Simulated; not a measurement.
# CH2BBrF2: the cost of one run

Computed with an electronic-structure code, Gaussian basis. Level: the settings change from run to run.

## (1) The geometry

The structure was relaxed beforehand with PBE0-D4 in a triple-zeta def2 set.

7 atoms, charge 0, spin multiplicity 1.

Atoms are counted from 1 here; the program's logs count them from 0.

Bond lengths: B1–C2 1.547 Å, B1–Br5 2.155 Å, B1–H6 1.190 Å, B1–H7 1.190 Å, C2–F3 1.293 Å, C2–F4 1.293 Å. Angles: C2–B1–Br5 74.4°, C2–B1–H6 115.4°, C2–B1–H7 115.4°, Br5–B1–H6 108.2°, Br5–B1–H7 108.2°, H6–B1–H7 123.3°, B1–C2–F3 125.2°, B1–C2–F4 125.2°, F3–C2–F4 109.0°.

## (2) LC-wPBE/pcseg-2

Set apart from the defaults: atoms shaken by 0.03 Å.

The input, in.yaml:

```yaml
crystal:
  periodic: [false, false, false]
  atoms:
    - {symbol: B, position_ang: [0.067009, 0.678975, 0.449316]}
    - {symbol: C, position_ang: [-0.179191, -0.762632, -0.105192]}
    - {symbol: F, position_ang: [-1.270872, -1.272607, -0.468088]}
    - {symbol: F, position_ang: [0.758168, -1.699349, -0.083763]}
    - {symbol: Br, position_ang: [0.503728, 0.797327, -1.636023]}
    - {symbol: H, position_ang: [-0.934806, 1.311276, 0.632820]}
    - {symbol: H, position_ang: [1.159570, 0.860615, 1.071266]}
basis:
  gaussian: {orbitals: pcseg-2}
hamiltonian: {xc: {name: LC-wPBE}}
```

Command:

```sh
$ dft run in.yaml --threads 4 --pin off --events-out ev --progress --plain --max-ram 10444MiB
```

Q: Estimate wall time and peak memory on 4 threads of Intel Xeon at 2.50GHz, shared host.

About 3.7 s, with a peak of 0.32 GiB.
